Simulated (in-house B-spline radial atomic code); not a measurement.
# Pt: a fraction of an electron added to 6s

Aim: the energy of Pt as a fraction of an electron is added to 6s, to see how far it bends away from a straight line.

Method: scalar-relativistic (spin-free one-electron X2C) BHandHLYP, spin-polarised, spherical fractional occupations, Fermi nucleus, basis-set limit. Code: in-house B-spline radial atomic code version 1.

**1. The system**

- element: platinum (Z = 78)
- charge: 0
- electrons: 78
- configuration: [Xe] 4f14 5d9 6s1
- Hamiltonian: scalar-relativistic (X2C)
- nucleus: Fermi, rms radius 5.427 fm

Outer shells as boxes (Hund's rule):

[Xe] 4f14 5d9 6s1
```
[Xe] core
4f [↑↓][↑↓][↑↓][↑↓][↑↓][↑↓][↑↓]
5d [↑↓][↑↓][↑↓][↑↓][↑ ]
6s [↑ ]
```

Where spins are not typed, each open shell is filled with up spins first.

**2. The start, at fraction 0**

Settings, as recorded:

```ini
Z = 78
electrons = 78.0
configuration = [Xe] 4f14 5d9 6s1
hamiltonian = x2c
method = bhandhlyp
spin_polarised = True
nucleus = fermi
rms_radius = 5.427
mass_number = 195
atomic_mass = 194.964794325
speed_of_light = 137.035999084
```

From the run's result record (rounded, not every field):

```text
{
  "status": "converged",
  "scf [iteration, energy, orbital gradient]": [
    [1, -18413.4230849, 0.661],
    [2, -18390.5700523, 0.39],
    [3, -18413.5776258, 0.195],
    [4, -18415.5410578, 0.054],
    [5, -18415.6241363, 0.045],
    [6, -18415.6794113, 0.00476],
    [7, -18415.6794356, 0.00296],
    [8, -18415.6799003, 0.000777],
    [9, -18415.6799298, 0.000144],
    [10, -18415.6799308, 2.33e-05],
    [11, -18415.6799308, 7.8e-07]
  ],
  "energy [hartree]": {"total": -18415.6799308, "kinetic": 21077.712837, "nuclear": -46329.6100984, "coulomb": 7197.33889797, "exact_exchange": -177.771617388, "xc": -183.349949934},
  "orbitals [hartree, bohr; first row names the columns]": [
    ["name", "occ", "eps", "<r>", "<r^2>", "<1/r>", "r_max"],
    ["1s up", 1.0, -2884.1916, 0.016312, 0.00037515, 104.11, 0.0096398],
    ["1s down", 1.0, -2884.1904, 0.016312, 0.00037515, 104.11, 0.0096398],
    ["2s up", 1.0, -509.38522, 0.071482, 0.0061128, 24.435, 0.061022],
    ["2s down", 1.0, -509.38046, 0.071482, 0.0061128, 24.435, 0.061022],
    ["2p up", 3.0, -443.27545, 0.064613, 0.0051211, 19.974, 0.04994],
    ["2p down", 3.0, -443.27146, 0.064613, 0.0051211, 19.974, 0.04994],
    ["3s up", 1.0, -120.91034, 0.18638, 0.039876, 8.7787, 0.17264],
    ["3s down", 1.0, -120.90782, 0.18638, 0.039876, 8.7786, 0.17264],
    ["3p up", 3.0, -101.39521, 0.18719, 0.040753, 7.601, 0.17131],
    ["3p down", 3.0, -101.39324, 0.18719, 0.040752, 7.601, 0.17131],
    ["3d up", 5.0, -79.323796, 0.17042, 0.034027, 7.0384, 0.13975],
    ["3d down", 5.0, -79.320296, 0.17042, 0.034028, 7.0383, 0.13976],
    ["4s up", 1.0, -26.653594, 0.41509, 0.19461, 3.6437, 0.39042],
    ["4s down", 1.0, -26.64691, 0.41512, 0.19464, 3.6431, 0.39045],
    ["4p up", 3.0, -20.162012, 0.44059, 0.22082, 3.1966, 0.40948],
    ["4p down", 3.0, -20.156608, 0.44059, 0.22081, 3.1965, 0.4095],
    ["4d up", 5.0, -12.000477, 0.46804, 0.25332, 2.8323, 0.41871],
    ["4d down", 5.0, -11.993491, 0.46805, 0.25331, 2.8321, 0.41876],
    ["5s up", 1.0, -4.1100205, 0.96141, 1.038, 1.4293, 0.87405],
    ["5s down", 1.0, -4.0709426, 0.96019, 1.0353, 1.4316, 0.87343],
    ["5p up", 3.0, -2.3607079, 1.1105, 1.3983, 1.1947, 0.97967],
    ["5p down", 3.0, -2.3110624, 1.1061, 1.386, 1.1997, 0.9779],
    ["4f up", 7.0, -2.9850667, 0.51477, 0.32224, 2.3911, 0.38607],
    ["4f down", 7.0, -2.9790562, 0.51405, 0.32106, 2.393, 0.38603],
    ["5d up", 5.0, -0.35296724, 1.6706, 3.3665, 0.79489, 1.2614],
    ["5d down", 4.0, -0.26293434, 1.7081, 3.5665, 0.78395, 1.2634],
    ["6s up", 1.0, -0.26833268, 2.965, 10.126, 0.43141, 2.4215]
  ],
  "sum_r [bohr^k]": {"-1": 616.3533, "1": 45.84075, "2": 61.10987}
}
```

Run time: 0.54 s. Hardware: 1 thread, shared host.

**3. 0.1 electron added to 6s**

Settings: those of step 2 with these lines changed.

```diff
@@ -1,4 +1,4 @@
 Z = 78
-electrons = 78.0
-configuration = [Xe] 4f14 5d9 6s1
+electrons = 78.1
+configuration = [Xe] 4f14 5d9 6s1.1
 hamiltonian = x2c
```

From the record:

```text
{
  "status": "converged",
  "iterations": 11,
  "energy [hartree]": {"total": -18415.690334, "kinetic": 21077.7337388, "nuclear": -46331.6730113, "coulomb": 7199.37817226, "exact_exchange": -177.770303599, "xc": -183.358930142},
  "orbitals [hartree, bohr; first row names the columns]": [
    ["name", "occ", "eps", "<r>"],
    ["1s up", 1.0, -2884.1654, 0.016312],
    ["1s down", 1.0, -2884.1643, 0.016312],
    ["2s up", 1.0, -509.3592, 0.071482],
    ["2s down", 1.0, -509.35452, 0.071482],
    ["2p up", 3.0, -443.24944, 0.064613],
    ["2p down", 3.0, -443.24547, 0.064613],
    ["3s up", 1.0, -120.88427, 0.18638],
    ["3s down", 1.0, -120.88186, 0.18638],
    ["3p up", 3.0, -101.36915, 0.18719],
    ["3p down", 3.0, -101.36723, 0.18719],
    ["3d up", 5.0, -79.297756, 0.17042],
    ["3d down", 5.0, -79.294268, 0.17042],
    ["4s up", 1.0, -26.627459, 0.41509],
    ["4s down", 1.0, -26.620974, 0.41512],
    ["4p up", 3.0, -20.135899, 0.44059],
    ["4p down", 3.0, -20.130574, 0.44059],
    ["4d up", 5.0, -11.974361, 0.46804],
    ["4d down", 5.0, -11.967423, 0.46805],
    ["5s up", 1.0, -4.0836377, 0.96138],
    ["5s down", 1.0, -4.0449899, 0.96008],
    ["5p up", 3.0, -2.3341673, 1.1104],
    ["5p down", 3.0, -2.2846605, 1.1062],
    ["4f up", 7.0, -2.9589513, 0.51476],
    ["4f down", 7.0, -2.9529892, 0.51404],
    ["5d up", 5.0, -0.32611749, 1.6732],
    ["5d down", 4.0, -0.23701121, 1.7137],
    ["6s up", 1.0, -0.24310725, 2.9945],
    ["6s down", 0.1, -0.099009901, 3.3873]
  ],
  "sum_r [bohr^k]": {"-1": 616.3798, "1": 46.24423, "2": 62.90917},
  "energy_minus_base [hartree]": -0.0104032147
}
```

It took 0.42 s on 1 thread, shared host.

energy_minus_base is the energy less that of the reference run.

**4. 0.2 electron added to 6s**

Settings: those of step 3 with these lines changed.

```diff
@@ -1,4 +1,4 @@
 Z = 78
-electrons = 78.1
-configuration = [Xe] 4f14 5d9 6s1.1
+electrons = 78.2
+configuration = [Xe] 4f14 5d9 6s1.2
 hamiltonian = x2c
```

From the record:

```text
{
  "status": "converged",
  "iterations": 11,
  "energy [hartree]": {"total": -18415.6997422, "kinetic": 21077.7534533, "nuclear": -46333.7053411, "coulomb": 7201.3901419, "exact_exchange": -177.770226114, "xc": -183.367770154},
  "orbitals [hartree, bohr; first row names the columns]": [
    ["name", "occ", "eps", "<r>"],
    ["1s up", 1.0, -2884.1395, 0.016312],
    ["1s down", 1.0, -2884.1386, 0.016312],
    ["2s up", 1.0, -509.33357, 0.071482],
    ["2s down", 1.0, -509.32896, 0.071482],
    ["2p up", 3.0, -443.22383, 0.064613],
    ["2p down", 3.0, -443.21986, 0.064613],
    ["3s up", 1.0, -120.85858, 0.18638],
    ["3s down", 1.0, -120.85629, 0.18638],
    ["3p up", 3.0, -101.34347, 0.18719],
    ["3p down", 3.0, -101.34159, 0.18719],
    ["3d up", 5.0, -79.272102, 0.17042],
    ["3d down", 5.0, -79.268622, 0.17042],
    ["4s up", 1.0, -26.60171, 0.41509],
    ["4s down", 1.0, -26.595419, 0.41512],
    ["4p up", 3.0, -20.110171, 0.44059],
    ["4p down", 3.0, -20.104921, 0.44059],
    ["4d up", 5.0, -11.948632, 0.46804],
    ["4d down", 5.0, -11.941736, 0.46805],
    ["5s up", 1.0, -4.0576459, 0.96134],
    ["5s down", 1.0, -4.0194023, 0.95998],
    ["5p up", 3.0, -2.3080186, 1.1103],
    ["5p down", 3.0, -2.2586201, 1.1063],
    ["4f up", 7.0, -2.9332214, 0.51475],
    ["4f down", 7.0, -2.9273035, 0.51403],
    ["5d up", 5.0, -0.29962652, 1.6758],
    ["5d down", 4.0, -0.21143471, 1.7195],
    ["6s up", 1.0, -0.21815666, 3.0259],
    ["6s down", 0.2, -0.089196459, 3.4059]
  ],
  "sum_r [bohr^k]": {"-1": 616.4059, "1": 46.65424, "2": 64.7739},
  "energy_minus_base [hartree]": -0.0198114027
}
```

Run time: 0.42 s. Hardware: 1 thread, shared host.

**5. 0.3 electron added to 6s**

Settings: those of step 4 with these lines changed.

```diff
@@ -1,4 +1,4 @@
 Z = 78
-electrons = 78.2
-configuration = [Xe] 4f14 5d9 6s1.2
+electrons = 78.3
+configuration = [Xe] 4f14 5d9 6s1.3
 hamiltonian = x2c
```

From the record:

```text
{
  "status": "converged",
  "iterations": 11,
  "energy [hartree]": {"total": -18415.7081819, "kinetic": 21077.7719628, "nuclear": -46335.7062137, "coulomb": 7203.37391023, "exact_exchange": -177.771367845, "xc": -183.376473357},
  "orbitals [hartree, bohr; first row names the columns]": [
    ["name", "occ", "eps", "<r>"],
    ["1s up", 1.0, -2884.1141, 0.016312],
    ["1s down", 1.0, -2884.1132, 0.016312],
    ["2s up", 1.0, -509.30834, 0.071482],
    ["2s down", 1.0, -509.30379, 0.071482],
    ["2p up", 3.0, -443.1986, 0.064613],
    ["2p down", 3.0, -443.19464, 0.064613],
    ["3s up", 1.0, -120.83328, 0.18638],
    ["3s down", 1.0, -120.83111, 0.18638],
    ["3p up", 3.0, -101.31819, 0.18719],
    ["3p down", 3.0, -101.31636, 0.18719],
    ["3d up", 5.0, -79.246842, 0.17042],
    ["3d down", 5.0, -79.24337, 0.17042],
    ["4s up", 1.0, -26.576356, 0.41509],
    ["4s down", 1.0, -26.570255, 0.41512],
    ["4p up", 3.0, -20.08484, 0.44059],
    ["4p down", 3.0, -20.079661, 0.44059],
    ["4d up", 5.0, -11.923298, 0.46804],
    ["4d down", 5.0, -11.916441, 0.46805],
    ["5s up", 1.0, -4.0320549, 0.96131],
    ["5s down", 1.0, -3.9941917, 0.95987],
    ["5p up", 3.0, -2.2822723, 1.1101],
    ["5p down", 3.0, -2.2329545, 1.1063],
    ["4f up", 7.0, -2.9078871, 0.51475],
    ["4f down", 7.0, -2.9020097, 0.51402],
    ["5d up", 5.0, -0.27350725, 1.6784],
    ["5d down", 4.0, -0.18621592, 1.7257],
    ["6s up", 1.0, -0.19349297, 3.0595],
    ["6s down", 0.3, -0.079636957, 3.4254]
  ],
  "sum_r [bohr^k]": {"-1": 616.4316, "1": 47.07131, "2": 66.71111},
  "energy_minus_base [hartree]": -0.0282511008
}
```

It took 0.42 s on 1 thread, shared host.

**6. 0.4 electron added to 6s**

Settings: those of step 5 with these lines changed.

```diff
@@ -1,4 +1,4 @@
 Z = 78
-electrons = 78.3
-configuration = [Xe] 4f14 5d9 6s1.3
+electrons = 78.4
+configuration = [Xe] 4f14 5d9 6s1.4
 hamiltonian = x2c
```

From the record:

```text
{
  "status": "converged",
  "iterations": 12,
  "energy [hartree]": {"total": -18415.7156777, "kinetic": 21077.7894055, "nuclear": -46337.6747835, "coulomb": 7205.32844821, "exact_exchange": -177.773708096, "xc": -183.385039817},
  "orbitals [hartree, bohr; first row names the columns]": [
    ["name", "occ", "eps", "<r>"],
    ["1s up", 1.0, -2884.089, 0.016312],
    ["1s down", 1.0, -2884.0883, 0.016312],
    ["2s up", 1.0, -509.28352, 0.071482],
    ["2s down", 1.0, -509.27903, 0.071482],
    ["2p up", 3.0, -443.17378, 0.064613],
    ["2p down", 3.0, -443.16983, 0.064613],
    ["3s up", 1.0, -120.80839, 0.18638],
    ["3s down", 1.0, -120.80633, 0.18638],
    ["3p up", 3.0, -101.29332, 0.18719],
    ["3p down", 3.0, -101.29152, 0.18719],
    ["3d up", 5.0, -79.221989, 0.17042],
    ["3d down", 5.0, -79.218522, 0.17042],
    ["4s up", 1.0, -26.551408, 0.41509],
    ["4s down", 1.0, -26.545494, 0.41512],
    ["4p up", 3.0, -20.059915, 0.44059],
    ["4p down", 3.0, -20.054805, 0.4406],
    ["4d up", 5.0, -11.898373, 0.46804],
    ["4d down", 5.0, -11.891551, 0.46805],
    ["5s up", 1.0, -4.0068774, 0.96127],
    ["5s down", 1.0, -3.9693733, 0.95976],
    ["5p up", 3.0, -2.256942, 1.11],
    ["5p down", 3.0, -2.2076798, 1.1064],
    ["4f up", 7.0, -2.8829606, 0.51474],
    ["4f down", 7.0, -2.8771203, 0.51402],
    ["5d up", 5.0, -0.24777502, 1.6809],
    ["5d down", 4.0, -0.16136993, 1.7322],
    ["6s up", 1.0, -0.16912927, 3.0958],
    ["6s down", 0.4, -0.070319538, 3.4456]
  ],
  "sum_r [bohr^k]": {"-1": 616.4569, "1": 47.49608, "2": 68.72921},
  "energy_minus_base [hartree]": -0.0357469619
}
```

Run time: 0.45 s. Hardware: 1 thread, shared host.

(Continued in part 2 of 2.)
